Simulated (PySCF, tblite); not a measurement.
# C7H10O2: Lewis adducts

What do calculations give for the Lewis adducts of C7H10O2 (`O=C(O)C[C@@H]1C=CCC1`)?

Computed with tblite 0.8.0 and PySCF 2.14.0 and routines of our own; the level stands in each step. Atoms count from 0.

## (1) The system as given

19 atoms, charge 0, multiplicity 1; geometry from: start built from the parent or by distance geometry.

## (2) Relaxing the molecule with GFN2-xTB

What the job is given:

```
{"job": {"kind": "relax", "xc": "GFN2-xTB", "basis": "xTB"}, "charge": 0, "multiplicity": 1}
O      2.894800     1.027100    -0.166400
C      2.351300    -0.035000     0.061600
O      2.917200    -0.879600     1.002600
C      1.110200    -0.578900    -0.559700
C     -0.080600    -0.461100     0.418700
C     -1.295500    -1.172600    -0.139800
C     -2.216600    -0.315200    -0.583900
C     -1.785100     1.109100    -0.400300
C     -0.585500     0.980700     0.532400
H      3.685800    -0.397000     1.321600
H      0.934900    -0.070600    -1.492900
H      1.290400    -1.649400    -0.800700
H      0.164100    -0.840600     1.418700
H     -1.363100    -2.250900    -0.180800
H     -3.162600    -0.599500    -1.022500
H     -2.594400     1.712400     0.060000
H     -1.513400     1.535700    -1.369000
H     -0.931600     1.150300     1.562400
H      0.160100     1.753400     0.323100
```

Started as:

```bash
$ OMP_NUM_THREADS=1 python redox_run.py task.json out
```

One launch serves the whole session: the jobs run in the order shown.

Standard output:

```text
step      E/eV     max force
  0    -767.64445    1.620
  1    -767.72045    1.197
  2    -767.73768    0.868
  3    -767.75119    0.298
  4    -767.76570    0.287
  5    -767.77390    0.413
  6    -767.77890    0.137
  7    -767.78190    0.128
  8    -767.78379    0.134
  9    -767.78465    0.087
 10    -767.78534    0.054
 11    -767.78599    0.071
 12    -767.78674    0.072
 13    -767.78748    0.076
 14    -767.78816    0.054
 15    -767.78872    0.062
 16    -767.78918    0.063
 17    -767.78954    0.045
 18    -767.78984    0.042
 19    -767.79010    0.043
 20    -767.79032    0.037
 21    -767.79051    0.037
 22    -767.79070    0.031
 23    -767.79093    0.032
 24    -767.79118    0.037
 25    -767.79142    0.037
 26    -767.79161    0.035
 27    -767.79177    0.030
 28    -767.79192    0.027
 29    -767.79207    0.028
 30    -767.79222    0.025
 31    -767.79237    0.032
 32    -767.79250    0.027
 33    -767.79262    0.030
 34    -767.79273    0.032
 35    -767.79287    0.036
 36    -767.79307    0.044
 37    -767.79331    0.035
 38    -767.79355    0.037
 39    -767.79376    0.039
 40    -767.79398    0.042
 41    -767.79425    0.047
 42    -767.79452    0.035
 43    -767.79471    0.033
 44    -767.79483    0.025
 45    -767.79493    0.028
 46    -767.79503    0.025
 47    -767.79514    0.025
 48    -767.79526    0.023
 49    -767.79537    0.026
 50    -767.79546    0.020
 51    -767.79552    0.012
 52    -767.79555    0.011
 53    -767.79557    0.012
 54    -767.79560    0.011
 55    -767.79561    0.010
 56    -767.79563    0.008
```

The steps of the relaxation: (not every step is listed)

```csv
step,energy from step 0 (eV),largest force (eV/Å)
0,0.0000,1.6197
1,-0.0760,1.1970
2,-0.0932,0.8683
3,-0.1067,0.2978
4,-0.1213,0.2865
5,-0.1295,0.4127
6,-0.1345,0.1374
7,-0.1374,0.1282
8,-0.1393,0.1341
12,-0.1423,0.0718
16,-0.1447,0.0634
20,-0.1459,0.0366
24,-0.1467,0.0371
28,-0.1475,0.0267
32,-0.1481,0.0266
36,-0.1486,0.0437
40,-0.1495,0.0415
44,-0.1504,0.0247
48,-0.1508,0.0229
51,-0.1511,0.0124
52,-0.1511,0.0106
53,-0.1511,0.0115
54,-0.1512,0.0112
55,-0.1512,0.0100
56,-0.1512,0.0077
```

Distances of close pairs at the start and the end, largest changes first:

| bond | before (Å) | after (Å) | change (Å) |
| --- | --- | --- | --- |
| C1–O2 | 1.385 | 1.341 | -0.045 |
| C3–H11 | 1.112 | 1.090 | -0.022 |
| C7–H15 | 1.109 | 1.090 | -0.019 |
| C5–C6 | 1.334 | 1.321 | -0.013 |
| C7–C8 | 1.525 | 1.538 | +0.013 |
| C3–H10 | 1.077 | 1.090 | +0.013 |
| O0–C1 | 1.215 | 1.202 | -0.012 |
| C1–C3 | 1.491 | 1.502 | +0.012 |

The final coordinates are the input of the step that follows.

## (3) Vibrational analysis with GFN2-xTB

What the job is given:

```
{"job": {"kind": "ir", "xc": "GFN2-xTB", "basis": "xTB"}, "charge": 0, "multiplicity": 1}
O      2.695338     1.120930    -0.124276
C      2.319237    -0.002950     0.077939
O      2.937695    -0.820021     0.942253
C      1.111460    -0.650356    -0.537827
C     -0.097837    -0.482919     0.409867
C     -1.303218    -1.167131    -0.171508
C     -2.207751    -0.304212    -0.598558
C     -1.788490     1.115465    -0.370525
C     -0.548729     0.985585     0.530329
H      3.688639    -0.368077     1.358243
H      0.892287    -0.173185    -1.492535
H      1.311449    -1.711626    -0.683960
H      0.174996    -0.906852     1.380764
H     -1.358013    -2.239683    -0.239548
H     -3.143577    -0.545972    -1.072388
H     -2.577544     1.704767     0.097750
H     -1.548867     1.590704    -1.325472
H     -0.819958     1.201043     1.563953
H      0.243276     1.672991     0.240575
```

Standard output:

```text
mode    cm-1     km/mol
  1      33.9      2.56
  2      66.8      0.61
  3      85.4      0.82
  4     141.7      0.15
  5     233.9      0.13
  6     342.6      0.47
  7     405.4      3.68
  8     443.9      3.87
  9     569.9     54.42
 10     609.1     84.05
 11     672.4      9.78
 12     701.4    116.62
 13     746.8      4.90
 14     773.7     13.06
 15     832.1      1.06
 16     877.3      0.12
 17     892.4      3.35
 18     917.8      2.73
 19     956.3     14.29
 20     980.9     11.87
 21    1013.5     16.46
 22    1036.7      9.05
 23    1066.5     50.22
 24    1091.1     25.72
 25    1110.1      2.64
 26    1129.3     58.60
 27    1157.7    101.27
 28    1175.2     26.60
 29    1203.6      7.54
 30    1224.3     28.89
 31    1248.9    145.99
 32    1271.0     43.60
 33    1276.0     15.56
 34    1296.7     14.76
 35    1304.4      3.60
 36    1334.0      0.50
 37    1441.8      6.36
 38    1470.8      0.79
 39    1491.1      4.00
 40    1700.7      2.31
 41    1789.9    449.14
 42    2938.6     33.71
 43    2948.3     23.35
 44    2988.2     35.34
 45    2999.0     52.74
 46    3003.7     14.20
 47    3015.4     22.82
 48    3028.2     17.01
 49    3110.3     20.31
 50    3126.9     63.82
 51    3448.2     29.12
ZPE 411.060  H(298)-E 436.568  G(298)-E 322.665 kJ/mol  S 382.03 J/(mol K)
```

The strongest bands and the atoms that carry them (share of the mass-weighted mode):

```csv
cm⁻¹,km/mol,atoms
570,54.4,"O0 26 %, H9 18 %, C1 15 %, O2 13 %"
609,84.0,"H9 59 %, C1 14 %"
701,116.6,"C1 34 %, H9 19 %"
1129,58.6,"H12 21 %, C4 14 %, C8 10 %"
1158,101.3,"H9 22 %, H15 15 %, H16 14 %, O2 11 %"
1249,146.0,"C1 43 %, H9 14 %"
1790,449.1,"C1 63 %, O0 35 %"
3127,63.8,"H13 55 %, H14 36 %"
```

## (4) Geometry optimisation at PBE0-D3(BJ)/ma-def2-SVP

The job, as its differences from that of step 3:

```diff
@@ -1,2 +1,2 @@
-{"job": {"kind": "ir", "xc": "GFN2-xTB", "basis": "xTB"}, "charge": 0, "multiplicity": 1}
+{"job": {"xc": "PBE0", "basis": "ma-def2-SVP", "d3": "d3bj", "grid": 1, "kind": "geom"}, "charge": 0, "multiplicity": 1}
 O      2.695338     1.120930    -0.124276
```

Standard output:

```text
step   0  E = -422.45410023  max force = 0.013653
step   1  E = -422.45634999  max force = 0.002465
step   2  E = -422.45645172  max force = 0.000519
step   3  E = -422.45649254  max force = 0.000537
step   4  E = -422.45650231  max force = 0.000256
optimisation converged
```

It took 2.8 min on 1 thread of Arm Neoverse V1, shared host; peak memory 0.93 GiB.

Relaxation path:

```
step  energy from step 0 (eV)  largest force component (eV/Å)
   0                   0.0000                          0.7021
   1                  -0.0612                          0.1268
   2                  -0.0640                          0.0267
   3                  -0.0651                          0.0276
   4                  -0.0654                          0.0132
```

Close pairs (by a distance rule), those that changed most:

| bond | before (Å) | after (Å) | change (Å) |
| --- | --- | --- | --- |
| C5–H13 | 1.076 | 1.093 | +0.017 |
| C6–H14 | 1.076 | 1.093 | +0.017 |
| C5–C6 | 1.321 | 1.337 | +0.016 |
| C7–H16 | 1.093 | 1.106 | +0.013 |
| C8–H18 | 1.088 | 1.100 | +0.012 |
| C7–H15 | 1.090 | 1.102 | +0.012 |
| C3–H11 | 1.090 | 1.101 | +0.011 |
| C8–H17 | 1.090 | 1.101 | +0.011 |

The final coordinates are the input of the step that follows.

| at the end point | value |
| --- | --- |
| point group (found at 0.08 Å tolerance) | C1 |
| rotational constants (GHz, main isotopes) | 3.676, 0.982, 0.879 |
| dipole moment (D) | 1.56 |

## (5) Single point (C7H10O2): wB97X-D3(BJ)/ma-def2-SVP

Geometry: PBE0-D3(BJ)/ma-def2-SVP.

What the job is given:

```
{"job": {"kind": "sp", "xc": "wB97X", "basis": "ma-def2-SVP", "d3": "d3bj", "grid": 2}, "charge": 0, "multiplicity": 1}
O      2.730530     1.116757    -0.443800
C      2.332916     0.042939    -0.067183
O      2.961601    -0.653251     0.895169
C      1.093148    -0.647770    -0.554562
C     -0.073878    -0.499562     0.445095
C     -1.299855    -1.207299    -0.076060
C     -2.220556    -0.344534    -0.519582
C     -1.781269     1.081721    -0.340144
C     -0.571238     0.953645     0.601085
H      3.720772    -0.123577     1.181456
H      0.817619    -0.204179    -1.520985
H      1.311709    -1.715928    -0.705249
H      0.258530    -0.916236     1.410790
H     -1.374795    -2.296551    -0.135117
H     -3.165607    -0.627802    -0.990595
H     -2.572264     1.726669     0.075633
H     -1.509554     1.526055    -1.315753
H     -0.904433     1.102005     1.639806
H      0.212688     1.699182     0.401365
```

Standard output:

```text
coarse grid: 15976 points
cycle   1  E = -422.8546430014  dE =  1.796e+00  |g| = 8.995e-01  |ddm| = 7.016e+00
cycle   2  E = -422.8051058223  dE =  4.954e-02  |g| = 1.120e+00  |ddm| = 2.601e+00
cycle   3  E = -423.0241810119  dE = -2.191e-01  |g| = 1.210e-01  |ddm| = 1.480e+00
cycle   4  E = -423.0264487462  dE = -2.268e-03  |g| = 6.652e-02  |ddm| = 2.969e-01
cycle   5  E = -423.0273055352  dE = -8.568e-04  |g| = 9.414e-03  |ddm| = 1.139e-01
cycle   6  E = -423.0273339497  dE = -2.841e-05  |g| = 2.875e-03  |ddm| = 3.484e-02
cycle   7  E = -423.0273372242  dE = -3.275e-06  |g| = 1.061e-03  |ddm| = 1.106e-02
final grid: 154592 points
cycle   8  E = -423.0978106524  dE = -3.103e-05  |g| = 6.714e-03  |ddm| = 8.542e-02
cycle   9  E = -423.0978093819  dE =  1.271e-06  |g| = 7.581e-03  |ddm| = 1.693e-02
cycle  10  E = -423.0978194953  dE = -1.011e-05  |g| = 6.811e-04  |ddm| = 9.051e-03
cycle  11  E = -423.0978195742  dE = -7.893e-08  |g| = 3.353e-04  |ddm| = 1.634e-03
cycle  12  E = -423.0978195970  dE = -2.273e-08  |g| = 7.469e-05  |ddm| = 9.225e-04
cycle  13  E = -423.0978195985  dE = -1.517e-09  |g| = 1.712e-05  |ddm| = 1.935e-04
converged SCF energy = -423.0978195985
```

Run time: 30 s. Hardware: 1 thread of Arm Neoverse V1, shared host; peak memory 1 GiB.

Orbitals, density, ELF and potential are computed afterwards from the orbital file.

Frontier orbitals at wB97X/ma-def2-SVP, with the share of their density that lies nearest to each atom:

| orbital | energy (eV) | lies on |
| --- | --- | --- |
| HOMO | -9.53 | C5, C6 about 31 % each; H16 6 % |
| LUMO | 1.64 | H9, H10, H11 about 14 % each; H13, H16 about 9 % each; H14 7 % |

ELF in a plane through or near 8 of the atoms.

Values, 10 rows by 14 columns:
```
0.00 0.00 0.00 0.00 0.00 0.00 0.00 0.00 0.00 0.00 0.00 0.00 0.00 0.00
0.00 0.00 0.00 0.00 0.00 0.00 0.00 0.00 0.00 0.00 0.00 0.00 0.00 0.00
0.00 0.00 0.00 0.00 0.00 0.00 0.41 0.40 0.01 0.04 0.20 0.00 0.00 0.00
0.00 0.00 0.00 0.05 0.23 0.02 0.98 0.98 0.25 0.84 1.00 0.16 0.00 0.00
0.00 0.00 0.61 0.64 0.28 0.28 0.15 0.49 0.89 0.47 0.46 0.01 0.00 0.00
0.00 0.00 0.30 0.79 0.72 0.29 0.72 0.21 0.19 0.47 0.56 0.11 0.00 0.00
0.00 0.00 0.11 0.77 0.37 0.21 0.28 0.74 0.94 0.73 0.83 0.61 0.00 0.00
0.00 0.00 0.00 0.00 0.00 0.47 0.02 0.51 1.00 0.39 0.02 0.01 0.00 0.00
0.00 0.00 0.00 0.00 0.00 0.00 0.00 0.28 0.95 0.21 0.00 0.00 0.00 0.00
0.00 0.00 0.00 0.00 0.00 0.00 0.00 0.00 0.00 0.00 0.00 0.00 0.00 0.00
```
The map spans 12.9 Å across and 10.0 Å up, centred on the molecule. Atoms in the plane (x, y in Å): O2 (-3.1, -0.3), C4 (0.0, -0.4), C5 (1.2, -1.3), C8 (0.6, 1.0), H9 (-3.8, 0.4), H13 (1.1, -2.4), H15 (2.7, 1.5), H18 (-0.1, 1.8).

On the surface of density 0.002 e/bohr³ the electrostatic potential runs from -1.64 V near O0 to 2.42 V near H9.

## (6) Optimising the geometry with GFN2-xTB

This step treats C₇H₁₁O₂−, `[O-][C@@H](O)C[C@@H]1C=CCC1`.

What the job is given:

```
{"job": {"kind": "relax", "xc": "GFN2-xTB", "basis": "xTB"}, "charge": -1, "multiplicity": 1}
O      2.746800     1.110600    -0.449100
C      2.322200     0.051600    -0.090200
O      2.979000    -0.660900     0.898400
C      1.090700    -0.633100    -0.575200
C     -0.077100    -0.503400     0.456400
C     -1.310900    -1.209000    -0.084800
C     -2.220100    -0.338700    -0.530600
C     -1.769800     1.090700    -0.335100
C     -0.562200     0.946800     0.599900
H      3.711400    -0.126300     1.186800
H      0.810700    -0.208100    -1.527900
H      1.303300    -1.722600    -0.705400
H      0.247400    -0.913900     1.427400
H     -1.367400    -2.298500    -0.144000
H     -3.173100    -0.610900    -0.990100
H     -2.578600     1.728600     0.096600
H     -1.508400     1.532200    -1.312800
H     -0.908000     1.090600     1.636300
H      0.210600     1.705000     0.409800
H      3.103500    -0.389300    -0.726700
```

Standard output:

```text
step      E/eV     max force
  0    -782.65953   13.097
  1    -784.75867    5.823
  2    -785.47989    3.310
  3    -785.96659    1.423
  4    -786.05427    1.226
  5    -786.14769    0.633
  6    -786.17151    0.443
  7    -786.17819    0.220
  8    -786.18460    0.196
  9    -786.19081    0.292
 10    -786.20169    0.399
 11    -786.21428    0.382
 12    -786.22783    0.301
 13    -786.23977    0.302
 14    -786.25061    0.292
 15    -786.26258    0.340
 16    -786.27461    0.292
 17    -786.28403    0.281
 18    -786.29122    0.215
 19    -786.29178    0.663
 20    -786.30175    0.208
 21    -786.30679    0.165
 22    -786.31484    0.195
 23    -786.31763    0.196
 24    -786.32095    0.152
 25    -786.32370    0.146
 26    -786.32609    0.149
 27    -786.32892    0.173
 28    -786.33188    0.138
 29    -786.33445    0.104
 30    -786.33622    0.106
 31    -786.33737    0.098
 32    -786.33787    0.222
 33    -786.33891    0.069
 34    -786.33977    0.053
 35    -786.34076    0.077
 36    -786.34153    0.074
 37    -786.34213    0.076
 38    -786.34280    0.053
 39    -786.34336    0.074
 40    -786.34403    0.080
 41    -786.34459    0.045
 42    -786.34503    0.087
 43    -786.34535    0.057
 44    -786.34571    0.070
 45    -786.34621    0.051
 46    -786.34660    0.045
 47    -786.34698    0.040
 48    -786.34729    0.047
 49    -786.34754    0.040
 50    -786.34773    0.030
 51    -786.34789    0.035
 52    -786.34808    0.040
 53    -786.34831    0.043
 54    -786.34856    0.044
 55    -786.34878    0.039
 56    -786.34900    0.035
 57    -786.34927    0.045
 58    -786.34962    0.049
 59    -786.34999    0.044
 60    -786.35026    0.031
 61    -786.35045    0.031
 62    -786.35064    0.036
 63    -786.35087    0.042
 64    -786.35114    0.041
 65    -786.35140    0.051
 66    -786.35162    0.033
 67    -786.35177    0.082
 68    -786.35194    0.034
 69    -786.35210    0.028
 70    -786.35222    0.022
 71    -786.35234    0.023
 72    -786.35247    0.025
 73    -786.35256    0.023
 74    -786.35262    0.018
 75    -786.35267    0.015
 76    -786.35271    0.015
 77    -786.35275    0.017
 78    -786.35280    0.025
 79    -786.35287    0.029
 80    -786.35296    0.026
 81    -786.35305    0.020
 82    -786.35310    0.020
 83    -786.35316    0.024
 84    -786.35324    0.029
 85    -786.35338    0.030
 86    -786.35357    0.032
 87    -786.35377    0.028
 88    -786.35393    0.025
 89    -786.35405    0.025
 90    -786.35416    0.022
 91    -786.35425    0.017
 92    -786.35430    0.015
 93    -786.35435    0.015
 94    -786.35439    0.018
 95    -786.35444    0.013
 96    -786.35448    0.015
 97    -786.35450    0.017
 98    -786.35452    0.014
 99    -786.35454    0.009
```

Along the way: (not every step is listed)

```
step  energy from step 0 (eV)  largest force (eV/Å)
   0                   0.0000               13.0968
   1                  -2.0991                5.8225
   2                  -2.8204                3.3101
   3                  -3.3071                1.4228
   4                  -3.3947                1.2255
   5                  -3.4882                0.6333
   6                  -3.5120                0.4427
   7                  -3.5187                0.2204
   8                  -3.5251                0.1963
  16                  -3.6151                0.2915
  24                  -3.6614                0.1515
  32                  -3.6783                0.2221
  40                  -3.6845                0.0804
  48                  -3.6878                0.0471
  56                  -3.6895                0.0348
  64                  -3.6916                0.0407
  72                  -3.6929                0.0251
  80                  -3.6934                0.0259
  88                  -3.6944                0.0245
  94                  -3.6949                0.0175
  95                  -3.6949                0.0130
  96                  -3.6949                0.0150
  97                  -3.6950                0.0167
  98                  -3.6950                0.0139
  99                  -3.6950                0.0090
```

Close pairs (by a distance rule), those that changed most:

```
  bond  before (Å)  after (Å)  change (Å)
 C1–O2       1.384      1.490      +0.106
 C1–C3       1.490      1.584      +0.094
 O0–C1       1.196      1.282      +0.086
C1–H19       1.100      1.143      +0.043
 C3–C4       1.564      1.531      -0.032
C3–H11       1.118      1.094      -0.024
 C4–C5       1.521      1.498      -0.023
C7–H15       1.117      1.095      -0.022
```

The end geometry stands in the next job.

## (7) Harmonic vibrations with GFN2-xTB

What the job is given:

```
{"job": {"kind": "ir", "xc": "GFN2-xTB", "basis": "xTB"}, "charge": -1, "multiplicity": 1}
O      2.367285     1.297725    -0.266456
C      2.424829     0.017349    -0.297346
O      2.868445    -0.575909     0.995719
C      1.084674    -0.743699    -0.663588
C     -0.007495    -0.567364     0.394885
C     -1.280036    -1.209014    -0.067153
C     -2.178137    -0.313519    -0.449295
C     -1.676469     1.090784    -0.273623
C     -0.402741     0.910678     0.565017
H      2.826311     0.179718     1.591686
H      0.738494    -0.345160    -1.620479
H      1.313506    -1.806857    -0.783580
H      0.364320    -1.000171     1.329179
H     -1.389438    -2.281562    -0.132163
H     -3.151589    -0.518107    -0.873466
H     -2.412749     1.738188     0.213799
H     -1.451846     1.531027    -1.250722
H     -0.617876     1.121603     1.615955
H      0.438823     1.529225     0.238902
H      3.191617    -0.413402    -1.027549
```

Standard output:

```text
mode    cm-1     km/mol
  1      55.2      1.43
  2      92.6      4.18
  3     137.0      0.65
  4     183.2      6.74
  5     233.9     55.47
  6     241.4     60.48
  7     346.6      4.43
  8     366.9      3.10
  9     450.9      1.29
 10     488.1      6.65
 11     646.4     21.12
 12     679.4     12.61
 13     723.8     41.39
 14     770.9     66.79
 15     776.3    117.52
 16     829.8     83.30
 17     848.7     38.82
 18     864.6      2.27
 19     916.2     82.31
 20     955.5     20.37
 21     975.5     16.72
 22    1024.0     13.33
 23    1037.0      4.47
 24    1070.3      4.63
 25    1099.4     12.04
 26    1110.7      1.81
 27    1113.8      3.18
 28    1136.3      3.05
 29    1176.4     16.35
 30    1201.4     42.82
 31    1213.4     38.85
 32    1260.9     60.37
 33    1281.3      3.64
 34    1284.1      5.78
 35    1301.1     49.72
 36    1313.3     23.24
 37    1325.5     31.85
 38    1337.9     47.08
 39    1399.0    364.69
 40    1466.9      0.49
 41    1472.0      8.78
 42    1493.2      3.56
 43    1677.1     66.82
 44    2316.3    676.57
 45    2902.2     60.87
 46    2918.6     47.23
 47    2920.8      7.93
 48    2929.9    111.54
 49    2936.6    143.19
 50    2949.5     94.84
 51    2959.4    125.73
 52    3041.0     91.26
 53    3069.7    133.39
 54    3564.1      5.43
ZPE 429.973  H(298)-E 456.294  G(298)-E 341.765 kJ/mol  S 384.13 J/(mol K)
```

The strongest bands and the atoms that carry them (share of the mass-weighted mode):

```csv
cm⁻¹,km/mol,atoms
776,117.5,"C1 43 %, O2 13 %, C5 12 %"
1399,364.7,"C1 41 %, H19 28 %"
2316,676.6,H19 95 %
2930,111.5,H11 76 %
2937,143.2,"H16 48 %, H15 37 %"
2950,94.8,H17 73 %
2959,125.7,H10 86 %
3070,133.4,"H13 79 %, H14 12 %"
```

## (8) Geometry optimisation at PBE0-D3(BJ)/ma-def2-SVP

This step treats C₇H₁₁O₂−, `[O-][C@@H](O)C[C@@H]1C=CCC1`.

The job, as its differences from that of step 7:

```diff
@@ -1,2 +1,2 @@
-{"job": {"kind": "ir", "xc": "GFN2-xTB", "basis": "xTB"}, "charge": -1, "multiplicity": 1}
+{"job": {"xc": "PBE0", "basis": "ma-def2-SVP", "d3": "d3bj", "grid": 1, "kind": "geom"}, "charge": -1, "multiplicity": 1}
 O      2.367285     1.297725    -0.266456
```

Standard output:

```text
step   0  E = -423.04683451  max force = 0.022842
step   1  E = -423.05067999  max force = 0.002492
step   2  E = -423.05095838  max force = 0.001333
step   3  E = -423.05110671  max force = 0.000654
step   4  E = -423.05117762  max force = 0.000405
step   5  E = -423.05121573  max force = 0.000224
step   6  E = -423.05121678  max force = 0.000363
optimisation converged
```

Run time: 3.9 min. Hardware: 1 thread of Arm Neoverse V1, shared host; peak memory 0.97 GiB.

Step by step:

```
step  energy from step 0 (eV)  largest force component (eV/Å)
   0                   0.0000                          1.1746
   1                  -0.1046                          0.1281
   2                  -0.1122                          0.0685
   3                  -0.1163                          0.0336
   4                  -0.1182                          0.0208
   5                  -0.1192                          0.0115
   6                  -0.1192                          0.0187
```

Close pairs (by a distance rule), those that changed most:

| bond | before (Å) | after (Å) | change (Å) |
| --- | --- | --- | --- |
| C1–C3 | 1.584 | 1.555 | -0.029 |
| O0–C1 | 1.282 | 1.304 | +0.022 |
| C5–C6 | 1.325 | 1.341 | +0.016 |
| C5–H13 | 1.080 | 1.096 | +0.015 |
| C6–H14 | 1.081 | 1.095 | +0.014 |
| C3–H10 | 1.093 | 1.106 | +0.013 |
| C7–H16 | 1.095 | 1.108 | +0.013 |
| C3–H11 | 1.094 | 1.106 | +0.012 |

The next job starts from the end point, and lists it.

| at the end point | value |
| --- | --- |
| point group (found at 0.08 Å tolerance) | C1 |
| rotational constants (GHz, main isotopes) | 3.540, 1.006, 0.880 |

(Part 1 of 2 ends here.)
